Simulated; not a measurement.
# ZnCd2Se3: a closer look at a trial structure

This session takes a relaxed cell of ZnCd2Se3 and sets out to see whether it has a gap, which orbitals make up the states near it and how charge is shared and get the carriers' masses.

Program: an electronic-structure code. Level of theory: DFT PBE, scalar-relativistic, plane waves, PAW. These are calculated values, not measurements.

1 further run of the same task is left out (set aside as unsound or not needed).

## Step 1: The structure to begin with

It takes space group P3m1 (No. 156, trigonal). Conventional cell: a = 4.262 Å, b = 4.262 Å, c = 21.100 Å, α = 90.00°, β = 90.00°, γ = 120.00°. Around Zn (site symmetry 3m) lie 4 Se at 2.49 to 2.57 Å. Around Cd (site symmetry 3m) lie 4 Se at 2.65 to 2.67 Å. Cd (site symmetry 3m) is surrounded by 4 Se at 2.65 to 2.68 Å. Se (site symmetry 3m) has 1 Zn at 2.49 Å and 3 Cd at 2.65 Å as nearest neighbours. Se (site symmetry 3m) is surrounded by 4 Cd at 2.65 to 2.67 Å. Only part of the 12 independent sites is listed.

Structure file:

```cif
data_structure
_symmetry_space_group_name_H-M 'P3m1'
_symmetry_Int_Tables_number 156
_cell_length_a 4.2617
_cell_length_b 4.2617
_cell_length_c 21.0997
_cell_angle_alpha 90.000
_cell_angle_beta 90.000
_cell_angle_gamma 120.000
_cell_volume 331.87
loop_
_atom_site_label
_atom_site_type_symbol
_atom_site_symmetry_multiplicity
_atom_site_Wyckoff_symbol
_atom_site_fract_x
_atom_site_fract_y
_atom_site_fract_z
_atom_site_occupancy
Zn1 Zn 1 c 0.66667 0.33333 0.99282 1
Zn2 Zn 1 b 0.33333 0.66667 0.84009 1
Cd1 Cd 1 c 0.66667 0.33333 0.33088 1
Cd2 Cd 1 c 0.66667 0.33333 0.67806 1
Cd3 Cd 1 b 0.33333 0.66667 0.15734 1
Cd4 Cd 1 b 0.33333 0.66667 0.50434 1
Se1 Se 1 c 0.66667 0.33333 0.11065 1
Se2 Se 1 c 0.66667 0.33333 0.45751 1
Se3 Se 1 c 0.66667 0.33333 0.80510 1
Se4 Se 1 b 0.33333 0.66667 0.28401 1
Se5 Se 1 b 0.33333 0.66667 0.63095 1
Se6 Se 1 b 0.33333 0.66667 0.95824 1
```

It is the end of an earlier relaxation with the same method, from a generated guess; it needn't be the stable form of this composition. At a tolerance of 0.02 Å it has space group P3m1 (No. 156); it has 27.66 Å³/atom, an uncorrected energy of -0.64 eV/atom over the elements.

## Step 2: Bands, states and charges

Input file input.yaml:

```yaml
crystal:
  lattice:
    - [4.2617126543, 0.0, 0.0]
    - [-2.1308563271, 3.6907514222, 0.0]
    - [0.0, 0.0, 21.0996502996]
  atoms:
    - { symbol: Zn, position: [0.6666666667, 0.3333333333, 0.9928194842] }
    - { symbol: Zn, position: [0.3333333333, 0.6666666667, 0.8400921261] }
    - { symbol: Cd, position: [0.6666666667, 0.3333333333, 0.3308764121] }
    - { symbol: Cd, position: [0.6666666667, 0.3333333333, 0.6780637108] }
    - { symbol: Cd, position: [0.3333333333, 0.6666666667, 0.1573359179] }
    - { symbol: Cd, position: [0.3333333333, 0.6666666667, 0.5043444265] }
    - { symbol: Se, position: [0.6666666667, 0.3333333333, 0.1106473667] }
    - { symbol: Se, position: [0.6666666667, 0.3333333333, 0.4575086413] }
    - { symbol: Se, position: [0.6666666667, 0.3333333333, 0.8051033391] }
    - { symbol: Se, position: [0.3333333333, 0.6666666667, 0.2840142444] }
    - { symbol: Se, position: [0.3333333333, 0.6666666667, 0.630949437] }
    - { symbol: Se, position: [0.3333333333, 0.6666666667, 0.9582448939] }
basis:
  ecutwfc: 420
kpoints:
  mp_grid: { grid: [12, 12, 2] }
  band_path:
    path:
      - [[0.0, 0.0, 0.0], [0.5, 0.0, 0.0], [0.33333333, 0.33333333, 0.0], [0.0, 0.0, 0.0], [0.0, 0.0, 0.5], [0.5, 0.0, 0.5], [0.33333333, 0.33333333, 0.5], [0.0, 0.0, 0.5]]
      - [[0.5, 0.0, 0.5], [0.5, 0.0, 0.0]]
      - [[0.33333333, 0.33333333, 0.5], [0.33333333, 0.33333333, 0.0]]
    npoints: 10
hamiltonian:
  xc: pbe
scf:
  occupations: { method: gaussian, width: 0.02 }
  n_extra_bands: 30
output:
  forces: true
  stress: true
  eigenvalues: true
  populations: true
  dos: { projected: true, de: 0.02, nscf_kmesh: { grid: [18, 18, 3] } }
  bader: false
  write_density: true
  write_potential: true
  elf: true
  volumetric_format: npy
```

Command:

```
$ dft run input.yaml --threads 1 --pin off --max-ram 2560MiB --backend cpu --events-out ev --progress --plain --runs-dir out
```

Log:

```text
Warning: RAYON_NUM_THREADS=1 ignored (pool sized by the plan → 1); use --threads N
scf.n_extra_bands = 30 over 100 filled bands (N_el = 200.0): the run solves 130 bands
Engine: dft, x86_64-unknown-linux-gnu
Pseudopotentials: kind: paw
Pseudopotential: Zn, paw, valence charge 12, recommended cutoff 420 eV (normal), Zn.paw
Pseudopotential: Cd, paw, valence charge 20, recommended cutoff 420 eV (normal), Cd.paw
Pseudopotential: Se, paw, valence charge 16, recommended cutoff 420 eV (normal), Se.paw
Functional definition: PBE
  parameter kappa = 0.804
  parameter beta = 0.06672455060314922
  exchange = pbe_x(kappa = kappa, mu = beta*pi^2/3)
  correlation = pbe_c(beta = beta)
Crystal: 12 atoms, lattice volume = 331.875 Å³
Basis set: ecut = 420 eV, 6437 PW (Γ), exchange–correlation on 60×60×288 points (8 copies of the dense FFT grid, shifted against one another)
Bands: 130, of which v1, the nominal top of the filled ones, is band 100 counted from 1 (99 counted from 0)
Symmetry: 6 space group operations
Space group: P3m1 (ITA 156), of the structure as read, at distance tolerance 6.9e-5 Å
k-points: 38 of 288 (time reversal used)
Non-local potential: Zn, projectors of the file, l = 0: 2, l = 1: 2, l = 2: 3, l = 3: 1
Non-local potential: Cd, projectors of the file, l = 0: 3, l = 1: 2, l = 2: 2, l = 3: 1
Non-local potential: Se, projectors of the file, l = 0: 2, l = 1: 2, l = 2: 3, l = 3: 1
PAW form: soft (Blöchl's): semilocal exchange-correlation on the pseudo side does not see the compensation charge
PAW one-centre angular grid: Zn, 590 points (default); XC on 64 Gauss nodes
PAW one-centre angular grid: Cd, 590 points (default); XC on 64 Gauss nodes
PAW one-centre angular grid: Se, 590 points (default); XC on 64 Gauss nodes
Initial density: superposition of atomic densities (neutral atoms: chi_scale 0, normalization atom), corrected by the library's trained network
Initial wavefunctions: pseudopotential atomic-orbital guess
Functional: x = pbe(κ = 0.804, μ = 0.2195149727645171), c = pbe(β = 0.06672455060314922)
SCF iter   1: F=—  HF=-72477.968947 eV  |F-HF|=—  |Δ(HF+E_count)|=         —  Δρ=9.91e-4  dr2=1.38e-2  ethr=1.77e-3  ⟨swp⟩=6.0  Hψ=18314  notcnv=0  defer=142
preconditioner: auto → Resta (q_TF=auto, 2.507 Å⁻¹)  ε∞=3.8  [insulator: Δε(μ)=0.537 eV  Ē_g=12.591 eV  σ=0.020 eV  W_gap=1.00  n_scr=94 (ndim 8)  ℏωp=21.2 eV  f_vac=0.187  D(μ)=0.00/eV (n_scr^D=0)  ε∞_Penn≈3.8]
SCF iter   2: F=—  HF=-72477.970127 eV  |F-HF|=—  |Δ(HF+E_count)|=   1.18e-3  Δρ=5.26e-4  dr2=1.62e-3  ethr=6.92e-6  ⟨swp⟩=2.1  Hψ=7856  notcnv=0  defer=892
SCF iter   3: F=—  HF=-72477.970215 eV  |F-HF|=—  |Δ(HF+E_count)|=   8.79e-5  Δρ=2.12e-4  dr2=2.46e-4  ethr=8.09e-7  ⟨swp⟩=2.0  Hψ=5963  notcnv=0  defer=892
SCF iter   4: F=—  HF=-72477.970364 eV  |F-HF|=—  |Δ(HF+E_count)|=   1.49e-4  Δρ=1.42e-4  dr2=6.81e-5  ethr=1.23e-7  ⟨swp⟩=2.0  Hψ=6030  notcnv=0  defer=892
SCF iter   5: F=—  HF=-72477.970042 eV  |F-HF|=—  |Δ(HF+E_count)|=   3.22e-4  Δρ=6.39e-5  dr2=1.73e-5  ethr=3.41e-8  ⟨swp⟩=2.0  Hψ=5159  notcnv=0  defer=892
SCF iter   6: F=—  HF=-72477.970066 eV  |F-HF|=—  |Δ(HF+E_count)|=   2.40e-5  Δρ=1.90e-5  dr2=1.78e-6  ethr=8.65e-9  ⟨swp⟩=2.1  Hψ=7091  notcnv=0  defer=892
SCF iter   7: F=—  HF=-72477.970069 eV  |F-HF|=—  |Δ(HF+E_count)|=   2.93e-6  Δρ=8.39e-6  dr2=2.44e-7  ethr=8.89e-10  ⟨swp⟩=2.0  Hψ=7195  notcnv=0  defer=892
SCF iter   8: F=-72477.970070 eV  HF=-72477.970070 eV  |F-HF|=2.84e-8  |Δ(HF+E_count)|=   5.90e-7  Δρ=2.32e-6  dr2=2.34e-8  ethr=5.00e-11  ⟨swp⟩=14.6  Hψ=37560  notcnv=0
SCF 1 converged in 8 iterations: F = -72477.970070 eV  dr2 = 2.34e-8
NSCF: frozen V_eff on 93 k-points
NSCF: frozen V_eff on 101 k-points
SCF converged after 8 iterations
Free energy (F): -72477.970070 eV
Harris-Foulkes:  -72477.970070 eV  (|F-HF|=2.84e-8)
Internal energy: -72477.970070 eV  (E = F + TS)
E sigma→0 (E₀):  -72477.970070 eV
Fermi energy:    6.979845 eV
--- Per-component energies (eV) ---
  E_band       = -4433.770611
  E_kinetic    = 2989.422758
  E_local      = -35535.216130  (includes V_loc(G=0)·N_el)
  E_nonlocal   = -2209.994969
  E_hartree    = 16772.142980
  E_xc         = -1603.584080
  E_vxc        = -1575.442133  (∫ρ·V_xc dr)
  E_paw        = -31460.483177  (= ΣΔE_a)
  E_vpaw       = -1646.831628  (= ΣTr[D̂ρ^β])
  E_aug_tail   = -0.004340  (compensation charges beyond the density's cutoff)
  E_ewald      = -21430.253112
  E_smearing   = -0.000000  (= −TS)
  E_closure    = -0.000000  (closes the sum)
  Σ components = -72477.970070   (vs F -72477.970070, Δ=0.00e0)
--- Forces (eV/Å), atoms counted from 1 ---
  atom   1  Zn    -0.00000000     0.00000000     0.00225999
  atom   2  Zn     0.00000000     0.00000000     0.00286888
  atom   3  Cd    -0.00000000     0.00000000     0.00290278
  atom   4  Cd     0.00000000     0.00000000    -0.00342455
  atom   5  Cd     0.00000000    -0.00000000     0.00300002
  atom   6  Cd     0.00000000     0.00000000     0.00125972
  atom   7  Se     0.00000000     0.00000000     0.00159575
  atom   8  Se     0.00000000     0.00000000    -0.00382973
  atom   9  Se     0.00000000     0.00000000     0.00005593
  atom  10  Se     0.00000000    -0.00000000    -0.00867862
  atom  11  Se     0.00000000     0.00000000     0.00435961
  atom  12  Se     0.00000000     0.00000000    -0.00232984
  max |Σ_I F_I| component: 4.00e-5 eV/Å
--- Stress (GPa, compression-positive) ---
       -0.002092      -0.000000       0.000000
       -0.000000      -0.002092       0.000000
        0.000000       0.000000      -0.016865
  P = ⅓ Tr σ = -0.0070 GPa (-0.070 kbar)
--- Band table (eV; the first three rows and the last of 38) ---
  k-point 0: bands = ["-94.9445", "-94.9352", "-94.9263", "-94.9187", "-56.0142", "-56.0142", "-56.0125", "-56.0052", "-56.0052", "-56.0026", "-55.9963", "-55.9963", "-55.9937", "-55.9895", "-55.9895", "-55.9839", "-40.1570", "-40.1570", "-40.1470", "-40.1470", "-40.1454", "-40.1454", "-40.1449", "-40.1365", "-40.1365", "-40.1358", "-39.9610", "-39.9577", "-39.9549", "-39.9549", "-39.9518", "-39.9518", "-39.9487", "-39.9430", "-39.9430", "-39.9428", "-39.9428", "-39.9387", "-39.9387", "-39.9359", "-39.9298", "-39.9298", "-39.9297", "-39.9297", "-39.9161", "-39.9161", "-6.0184", "-5.7711", "-5.7543", "-5.5845", "-5.5424", "-5.4446", "-1.1758", "-1.1728", "-1.1728", "-1.1545", "-1.1545", "-1.1355", "-1.1355", "-1.1158", "-1.1158", "-1.0789", "-0.9198", "-0.8686", "-0.8686", "-0.8536", "-0.8536", "-0.8404", "-0.8404", "-0.8252", "-0.8252", "-0.7232", "0.3006", "0.3006", "0.3225", "0.3355", "0.3355", "0.5260", "0.5319", "0.5319", "0.5637", "0.5637", "2.1984", "3.0307", "3.0917", "4.7744", "4.8536", "5.6708", "5.6708", "6.0450", "6.0450", "6.1453", "6.1453", "6.3951", "6.3951", "6.4984", "6.5212", "6.5212", "6.6906", "6.6906", "7.2686", "8.3582", "8.6133", "8.8118", "9.1830", "9.2396", "12.0171", "12.1314", "12.1314", "12.2600", "12.6273", "12.6273", "12.6934", "12.8256", "12.8256", "13.1995", "13.1995", "13.2233", "13.2645", "13.3734", "13.3734", "13.7469", "13.7469", "14.7343", "15.8205", "15.9938", "15.9938", "16.3624", "16.3804", "16.8108"]
  k-point 1: bands = ["-94.9445", "-94.9352", "-94.9263", "-94.9187", "-56.0142", "-56.0142", "-56.0125", "-56.0052", "-56.0052", "-56.0026", "-55.9963", "-55.9963", "-55.9937", "-55.9895", "-55.9895", "-55.9839", "-40.1570", "-40.1570", "-40.1470", "-40.1470", "-40.1454", "-40.1454", "-40.1449", "-40.1365", "-40.1365", "-40.1358", "-39.9610", "-39.9577", "-39.9549", "-39.9549", "-39.9518", "-39.9518", "-39.9487", "-39.9430", "-39.9430", "-39.9428", "-39.9428", "-39.9387", "-39.9387", "-39.9359", "-39.9298", "-39.9298", "-39.9297", "-39.9297", "-39.9161", "-39.9161", "-6.0177", "-5.8015", "-5.6888", "-5.6503", "-5.4992", "-5.4577", "-1.1749", "-1.1728", "-1.1728", "-1.1545", "-1.1545", "-1.1355", "-1.1355", "-1.1158", "-1.1158", "-1.0817", "-0.9167", "-0.8686", "-0.8686", "-0.8536", "-0.8536", "-0.8404", "-0.8404", "-0.8252", "-0.8252", "-0.7242", "0.3006", "0.3006", "0.3237", "0.3355", "0.3355", "0.5213", "0.5319", "0.5319", "0.5637", "0.5637", "2.3748", "2.5155", "3.8784", "3.8843", "5.6717", "5.6717", "5.7133", "5.8633", "6.0208", "6.0208", "6.2069", "6.2069", "6.3239", "6.3239", "6.5697", "6.5697", "6.6752", "6.6752", "7.8874", "7.9628", "8.3956", "9.0174", "9.2037", "9.2272", "12.1313", "12.1313", "12.1997", "12.3082", "12.4107", "12.6123", "12.6123", "12.9034", "12.9034", "12.9407", "13.0514", "13.0514", "13.5249", "13.5249", "13.6778", "13.6789", "13.6789", "14.6291", "15.8167", "16.1012", "16.1012", "16.2319", "16.3712", "16.3712"]
  k-point 2: bands = ["-94.9445", "-94.9352", "-94.9263", "-94.9187", "-56.0142", "-56.0142", "-56.0125", "-56.0052", "-56.0052", "-56.0026", "-55.9963", "-55.9963", "-55.9937", "-55.9895", "-55.9895", "-55.9839", "-40.1570", "-40.1570", "-40.1470", "-40.1470", "-40.1454", "-40.1454", "-40.1449", "-40.1365", "-40.1365", "-40.1358", "-39.9610", "-39.9577", "-39.9549", "-39.9549", "-39.9518", "-39.9518", "-39.9487", "-39.9430", "-39.9430", "-39.9428", "-39.9428", "-39.9387", "-39.9387", "-39.9359", "-39.9298", "-39.9298", "-39.9297", "-39.9297", "-39.9161", "-39.9161", "-5.9908", "-5.7498", "-5.7337", "-5.5689", "-5.5281", "-5.4329", "-1.1716", "-1.1651", "-1.1580", "-1.1461", "-1.1402", "-1.1270", "-1.1263", "-1.1067", "-1.1061", "-1.0669", "-0.9194", "-0.8706", "-0.8684", "-0.8533", "-0.8533", "-0.8442", "-0.8397", "-0.8268", "-0.8240", "-0.7038", "0.3018", "0.3069", "0.3277", "0.3408", "0.3426", "0.5178", "0.5317", "0.5338", "0.5640", "0.5710", "2.2408", "3.0412", "3.1045", "4.6599", "4.7482", "5.3771", "5.5857", "5.7555", "5.8380", "5.9719", "6.0305", "6.0647", "6.2282", "6.2938", "6.3335", "6.4613", "6.4829", "6.6409", "7.8564", "8.6931", "8.8965", "9.0572", "9.4852", "9.5540", "11.7965", "12.0528", "12.1759", "12.2659", "12.4633", "12.6232", "12.6576", "12.7694", "12.8627", "12.9289", "13.1145", "13.3451", "13.4026", "13.5189", "13.6023", "13.6400", "13.9053", "14.6246", "15.4309", "15.8615", "16.0548", "16.2934", "16.5502", "16.6740"]
  k-point 37: bands = ["-94.9445", "-94.9352", "-94.9263", "-94.9187", "-56.0144", "-56.0143", "-56.0125", "-56.0054", "-56.0054", "-56.0025", "-55.9965", "-55.9964", "-55.9937", "-55.9897", "-55.9897", "-55.9839", "-40.1570", "-40.1570", "-40.1469", "-40.1469", "-40.1454", "-40.1454", "-40.1448", "-40.1365", "-40.1365", "-40.1357", "-39.9610", "-39.9576", "-39.9549", "-39.9549", "-39.9519", "-39.9518", "-39.9487", "-39.9430", "-39.9430", "-39.9429", "-39.9428", "-39.9387", "-39.9386", "-39.9358", "-39.9299", "-39.9298", "-39.9297", "-39.9297", "-39.9161", "-39.9161", "-5.3962", "-5.3835", "-5.3605", "-5.3529", "-5.3439", "-5.3387", "-1.1247", "-1.0784", "-1.0345", "-1.0252", "-1.0238", "-1.0141", "-0.9818", "-0.9060", "-0.8983", "-0.8766", "-0.8744", "-0.8626", "-0.8622", "-0.8613", "-0.8544", "-0.8434", "-0.6059", "-0.4427", "-0.4329", "-0.4284", "0.3728", "0.3821", "0.4536", "0.4761", "0.4912", "0.5056", "0.5296", "0.5484", "0.6894", "0.7106", "2.3089", "2.3127", "2.8103", "2.8201", "2.8949", "2.9075", "3.5079", "3.8456", "4.2219", "4.2976", "4.8442", "4.8530", "4.8933", "4.9448", "4.9754", "5.0036", "5.5010", "5.5149", "10.2370", "10.2418", "10.9196", "10.9655", "10.9961", "11.0602", "11.1393", "11.2120", "12.3774", "12.4603", "12.7059", "12.8514", "13.2188", "13.2745", "13.4909", "13.5232", "13.6693", "13.7314", "14.6248", "14.7164", "15.0493", "15.1030", "15.4428", "15.4476", "15.5111", "15.5457", "15.7199", "15.9715", "16.2706", "16.8164"]
--- Löwdin populations: 12 sites ---
  site symbol       q [e]
     0     Zn     10.7939
     1     Zn     10.8001
     2     Cd     18.7766
     3     Cd     18.7823
     4     Cd     18.7753
     5     Cd     18.7761
     6     Se     17.0344
     7     Se     17.0331
     8     Se     17.0153
     9     Se     17.0337
    10     Se     17.0380
    11     Se     17.0052
  spilling = 0.005680 (of n_electrons = 200.000000)
```

It took 24 min on 1 thread of AMD EPYC (Zen 3), shared host; peak memory 2.5 GiB.

Site by site:

```csv
atom,Löwdin electrons
Zn1,10.79
Zn2,10.80
Cd3,18.78
Cd4,18.78
Cd5,18.78
Cd6,18.78
Se7,17.03
Se8,17.03
Se9,17.02
Se10,17.03
Se11,17.04
Se12,17.01
```

The Löwdin counts miss 1.14 of the 200 electrons, which the atomic orbitals do not span, so they are no charges.

From bands.tsv, the levels nearest the gap at the path's corners, in eV from the valence-band top:

```tsv
point	band 97	band 98	band 99	band 100	band 101	band 102	band 103	band 104
Γ	-0.17	-0.17	0.00	0.00	0.58	1.67	1.92	2.12
M	-1.17	-1.11	-0.99	-0.72	2.53	2.57	2.85	3.08
K	-1.46	-1.43	-1.34	-1.30	3.75	3.76	3.90	3.91
Γ	-0.17	-0.17	0.00	0.00	0.58	1.67	1.92	2.12
A	-0.12	-0.12	-0.02	-0.02	1.20	1.27	1.70	2.33
L	-1.28	-1.26	-0.87	-0.76	2.68	2.74	2.80	2.86
H	-1.72	-1.69	-1.19	-1.18	3.55	3.55	4.23	4.28
A	-0.12	-0.12	-0.02	-0.02	1.20	1.27	1.70	2.33
L	-1.28	-1.26	-0.87	-0.76	2.68	2.74	2.80	2.86
M	-1.17	-1.11	-0.99	-0.72	2.53	2.57	2.85	3.08
H	-1.72	-1.69	-1.19	-1.18	3.55	3.55	4.23	4.28
K	-1.46	-1.43	-1.34	-1.30	3.75	3.76	3.90	3.91
```

Highest filled and lowest empty level along the path:

```
distance (1/Å)  highest filled (eV)  lowest empty (eV)
          0.00                 0.00               0.58
          0.34                -0.26               2.14
          0.68                -0.66               2.56
          0.95                -0.83               2.65
          1.15                -1.16               3.28
          1.34                -1.30               3.75
          1.74                -0.91               3.12
          2.13                -0.11               1.46
          2.36                 0.00               0.63
          2.41                -0.01               0.90
          2.47                -0.02               1.20
          2.81                -0.28               2.23
          3.16                -0.70               2.67
          3.42                -0.87               2.82
          3.62                -1.21               3.36
          3.82                -1.18               3.55
          4.21                -0.87               3.10
          4.60                -0.13               1.76
          4.81                -0.76               2.67
          4.87                -0.74               2.58
          4.93                -0.72               2.53
          4.98                -1.18               3.56
          5.04                -1.24               3.64
          5.10                -1.30               3.75
```

States per cell in windows of 1 eV, from dos.tsv and pdos.tsv (zero at the valence-band top):

| from | to | total | Zn 3d | Cd 5s | Cd 4d | Se 4p |
| --- | --- | --- | --- | --- | --- | --- |
| -7 | -6 | 19.25 | 18.53 | 0.02 | 0.06 | 0.52 |
| -6 | -5 | 0.75 | 0.71 | 0.00 | 0.00 | 0.01 |
| -5 | -4 | 3.77 | 0.10 | 0.43 | 0.04 | 2.30 |
| -4 | -3 | 6.50 | 0.11 | 1.60 | 0.16 | 4.01 |
| -3 | -2 | 6.35 | 0.10 | 0.31 | 0.14 | 5.33 |
| -2 | -1 | 13.04 | 0.19 | 0.14 | 0.35 | 11.71 |
| -1 | 0 | 6.32 | 0.08 | 0.02 | 0.24 | 5.76 |
| 0 | 1 | 0.03 | 0.00 | 0.00 | 0.00 | 0.02 |
| 1 | 2 | 0.30 | 0.00 | 0.10 | 0.00 | 0.09 |
| 2 | 3 | 3.33 | 0.00 | 1.00 | 0.01 | 0.84 |
| 3 | 4 | 6.98 | 0.00 | 2.09 | 0.01 | 1.81 |
| 4 | 5 | 4.80 | 0.00 | 0.59 | 0.01 | 0.70 |
| 5 | 6 | 8.44 | 0.00 | 0.43 | 0.01 | 0.62 |

A further 144 or so states lie below the table's range.

Density in a lattice plane of the grid's cell (edges 4.26 and 21.10 Å, at 0.333 of the third edge), which holds Zn and Cd and Se.

Values in e/Å³, 12 rows by 6 columns:
```
 0.07  0.11  0.07  0.04  0.04  0.04
 0.17  0.12  0.18  0.68  3.38  0.70
 0.05  0.02  0.05  0.24  0.46  0.24
 0.18  0.16  0.18  2.51 19.17  2.73
 0.06  0.09  0.06  0.03  0.02  0.03
 0.16  0.20  0.17  0.37  0.67  0.37
 0.07  0.02  0.07  0.40  0.92  0.40
 0.14  0.10  0.15  3.08 23.69  3.36
 0.09  0.14  0.09  0.05  0.04  0.05
 0.12  0.18  0.13  0.19  0.30  0.19
 0.11  0.03  0.11  0.67  3.61  0.69
 0.13  0.12  0.13  0.96 30.10  1.09
```
Columns run along the first of these edges and rows up along the second, over one cell in 6 and 12 even steps from the bottom left corner. Atoms in the plane (fractional): Zn at (0.67, 0.99), Cd at (0.67, 0.33), Cd at (0.67, 0.68), Se at (0.67, 0.11), Se at (0.67, 0.46), Se at (0.67, 0.81).

ELF in the same plane.

Ten even steps from '0' (0.00) to '9' (0.77):
```
786222
131000
323999
717929
202787
111474
585363
575111
111000
222999
616929
102676
121484
585363
575111
111010
223999
616939
101565
363101
```
Columns run along the first of these edges and rows up along the second, over one cell in 6 and 20 even steps from the bottom left corner. Atoms in the plane (fractional): Zn at (0.67, 0.99), Cd at (0.67, 0.33), Cd at (0.67, 0.68), Se at (0.67, 0.11), Se at (0.67, 0.46), Se at (0.67, 0.81).

Both are smooth fields of the valence electrons: close to the nuclei they are not physical.

Maxima of ELF outside the ion cores: 0.83 in the shell around Se, 0.9 Å from Se; 0.82 on the Se–Zn line, 0.9 Å from Se.

(Part 1 of 2 ends here.)
